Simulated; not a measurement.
This script makes vertical energies of changing the electron count of C2H7NSSi, SMILES CN1CS[SiH2]1 with the DFT code, driven from Python.

`ip_c2h7nssi.py`:
```python
'''Vertical ionisation energy and electron affinity of C2H7NSSi.'''

import dft as az


def energy_of(molecule, charge=0, unpaired=0):
    calc = (
        molecule.calculation()
        .basis(gaussian='def2-SVPD')
        .functional('pbe0')
    )
    if charge:
        calc = calc.charge(charge)
    if unpaired:
        calc = calc.spin('collinear', total=unpaired)
    return calc.run().report['free_energy_ev']

c2h7nssi = (
    az.Crystal.molecule()
    .atom('C', [-0.9424, 0.0249, 1.0892])
    .atom('N', [0.1883, 0.3484, 0.271])
    .atom('C', [0.9523, -0.8925, 0.07])
    .atom('S', [0.5024, -1.1418, -1.6668])
    .atom('Si', [0.1799, 0.8944, -1.3521])
    .atom('H', [-0.6996, -0.2495, 2.0783])
    .atom('H', [-1.6151, -0.694, 0.6425])
    .atom('H', [-1.5487, 0.9968, 1.2065])
    .atom('H', [2.0755, -0.7316, 0.2171])
    .atom('H', [0.7316, -1.7295, 0.7708])
    .atom('H', [-1.165, 1.4263, -1.684])
    .atom('H', [1.4176, 1.693, -1.6087])
)

# total-energy differences at one geometry
parent = energy_of(c2h7nssi, 0, 0)
cation = energy_of(c2h7nssi, 1, 1)
print(f'E(N)   = {parent:.5f} eV')
print(f'E(N-1) = {cation:.5f} eV  (1 unpaired)')
print(f'vertical ionisation energy {cation - parent:.3f} eV')
anion = energy_of(c2h7nssi, -1, 1)
print(f'E(N+1) = {anion:.5f} eV  (1 unpaired)')
print(f'vertical electron affinity {parent - anion:.3f} eV' + ('' if anion < parent else ' (unbound in this basis)'))
print(f'fundamental gap IP - EA = {cation + anion - 2 * parent:.3f} eV')
```

What does it cost to change the electron count at this fixed geometry?

At this unrelaxed geometry removing an electron costs 8.13 eV and an added one is unbound in this basis (by 0.91 eV).

What the script printed:

```console
$ python ip_c2h7nssi.py
E(N)   = -22371.04623 eV
E(N-1) = -22362.91360 eV  (1 unpaired)
vertical ionisation energy 8.133 eV
E(N+1) = -22370.13773 eV  (1 unpaired)
vertical electron affinity -0.909 eV (unbound in this basis)
fundamental gap IP - EA = 9.041 eV
```

These settings explore the input space; basis and method may be short of convergence. The geometry is a force-field or estimated start, not a minimum of this method, and the basis set is short of its limit. All parts are taken at fixed geometry, without zero-point energy. At an unrelaxed start these energies can be a whole eV from those at the minimum, and a small affinity can change sign. A negative electron affinity means that the anion is unbound here; its size hangs on the basis and tends to about zero as the basis grows, and so does its part in any gap built on it. It ran for 80 s on 1 thread of Arm Neoverse V1, on a shared host, peak memory 0.65 GiB.
